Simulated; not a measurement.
# C2H4AlN: atomisation energy, by script

How much energy holds C2H4AlN together? The task is an atomisation energy, for C2H4AlN. SMILES: N#C[CH2][AlH2].

Program: an electronic-structure code, driven from Python. Level of theory: r2SCAN0/def2-TZVP. These are calculated values, not measurements.

## (1) Starting point

Bond lengths: N1–C2 1.146 Å, C2–C3 1.466 Å, C3–Al4 1.920 Å, C3–H5 1.145 Å, C3–H6 1.114 Å, Al4–H7 1.586 Å, Al4–H8 1.597 Å. Angles: N1–C2–C3 177.7°, C2–C3–Al4 111.9°, C2–C3–H5 108.5°, C2–C3–H6 109.6°, Al4–C3–H5 107.1°, Al4–C3–H6 111.9°, H5–C3–H6 107.6°, C3–Al4–H7 119.9°, C3–Al4–H8 118.3°, H7–Al4–H8 113.6°.

c2h4aln.xyz, read by the script:

```xyz
8

N    -0.30930    1.02300    2.43090
C     0.01110    0.83000    1.34800
C     0.45470    0.53820   -0.01810
Al   -0.61200   -0.83030   -0.84120
H     1.52970    0.14710    0.02530
H     0.46120    1.47760   -0.61730
H    -0.47760   -1.10990   -2.39670
H    -0.96570   -2.13280    0.01330
```

## (2) The script

Input file run_tae.py:

```python
# -*- coding: utf-8 -*-
from collections import Counter

import dft as az

SETTINGS = {
    "basis": "def2-TZVP",
    "xc": "R2SCAN0",
}


def energy_of(molecule, charge=0, unpaired=0):
    calc = (
        molecule.calculation()
        .basis(gaussian=SETTINGS["basis"])
        .functional(SETTINGS["xc"])
    )
    if charge:
        calc = calc.charge(charge)
    if unpaired:
        calc = calc.spin("collinear", total=unpaired)
    report = calc.run(threads=1, pin="off").report
    if report["published_state_doubts"]:
        print("  doubts:", report["published_state_doubts"])
    return report["free_energy_ev"]


def main():
    mol = az.Crystal.molecule_from_extxyz("c2h4aln.xyz")

    unpaired = {"N": 3, "C": 2, "Al": 1, "H": 1}
    counts = Counter(site.symbol for site in mol.cartesian_sites)
    atom_energy = {s: energy_of(az.Crystal.molecule().atom(s, (0, 0, 0)), 0, unpaired[s]) for s in counts}
    whole = energy_of(mol, 0, 0)
    for s, e in atom_energy.items():
        print(f"{s:2s} x{counts[s]}  {e:14.5f} eV")
    print(f"C2H4AlN: {whole:.5f} eV")
    split = sum(counts[s] * e for s, e in atom_energy.items()) - whole
    print(f"atomisation energy (no zero-point term): {96.485332 * split:.1f} kJ/mol, {split / sum(counts.values()):.3f} eV an atom")


if __name__ == "__main__":
    main()
```

## (3) The calls as engine input

The engine receives this input (first run):

```yaml
crystal:
  periodic: [false, false, false]
  atoms:
    - { symbol: "N", position_ang: [0.0, 0.0, 0.0] }
basis:
  gaussian:
    orbitals: def2-TZVP
hamiltonian:
  xc: r2scan0
magnetization:
  spin_polarized: true
  initial_magnetization: 3.0
```

## (4) Running it

Run with:

```sh
python run_tae.py
```

Standard output:

```text
N  x1     -1485.23672 eV
C  x2     -1029.51733 eV
Al x1     -6594.08278 eV
H  x4       -13.60215 eV
C2H4AlN: -10222.85818 eV
atomisation energy (no zero-point term): 2903.8 kJ/mol, 3.762 eV an atom
```

Wall time 10 s (1 thread of Arm Neoverse V1, shared host); peak memory 0.34 GiB.

## (5) What changed from run to run

The engine's inputs for some of the other runs:

Run 2, against run 1:

```diff
@@ -4 +4 @@
-    - { symbol: "N", position_ang: [0.0, 0.0, 0.0] }
+    - { symbol: C, position_ang: [0.0, 0.0, 0.0] }
@@ -12 +12 @@
-  initial_magnetization: 3.0
+  initial_magnetization: 2.0
```

Run 4, against run 1:

```diff
@@ -4 +4 @@
-    - { symbol: "N", position_ang: [0.0, 0.0, 0.0] }
+    - { symbol: H, position_ang: [0.0, 0.0, 0.0] }
@@ -12 +12 @@
-  initial_magnetization: 3.0
+  initial_magnetization: 1.0
```

Run 5, against run 1:

```diff
@@ -4 +4,8 @@
-    - { symbol: "N", position_ang: [0.0, 0.0, 0.0] }
+    - { symbol: "N", position_ang: [-0.3093, 1.023, 2.4309] }
+    - { symbol: C, position_ang: [0.0111, 0.83, 1.348] }
+    - { symbol: C, position_ang: [0.4547, 0.5382, -0.0181] }
+    - { symbol: Al, position_ang: [-0.612, -0.8303, -0.8412] }
+    - { symbol: H, position_ang: [1.5297, 0.1471, 0.0253] }
+    - { symbol: H, position_ang: [0.4612, 1.4776, -0.6173] }
+    - { symbol: H, position_ang: [-0.4776, -1.1099, -2.3967] }
+    - { symbol: H, position_ang: [-0.9657, -2.1328, 0.0133] }
@@ -10,3 +16,0 @@
-magnetization:
-  spin_polarized: true
-  initial_magnetization: 3.0
```

## (6) What each run gave

One row for each of the 5 runs:

```
run   system  unpaired or total moment  energy (eV)  <S²>  SCF cycles  CPU time (s)
  1        N                         3   -1485.2367  3.75          11          0.65
  2        C                         2   -1029.5173  2.01          12          0.49
  3       Al                         1   -6594.0828  0.76          13          0.93
  4        H                         1     -13.6022  0.75           8          0.29
  5  C2H4AlN                   not set  -10222.8582  0.00          16           7.7
```

Totals carry meaning only in balanced differences at one level of theory.

## (7) Outcome

| quantity | value |
| --- | --- |
| atomisation energy, no zero point | 2903.8 kJ/mol |
| runs compared | 5 |

**Reading.** Zero-point motion and spin-orbit terms of the atoms are left out, and both would lower it. 2903.8 kJ/mol from the electronic energies, without the zero-point term. The geometry is a force-field or estimated start, not a minimum of this method, and the basis set is short of its limit. All parts are taken at fixed geometry, without zero-point energy.
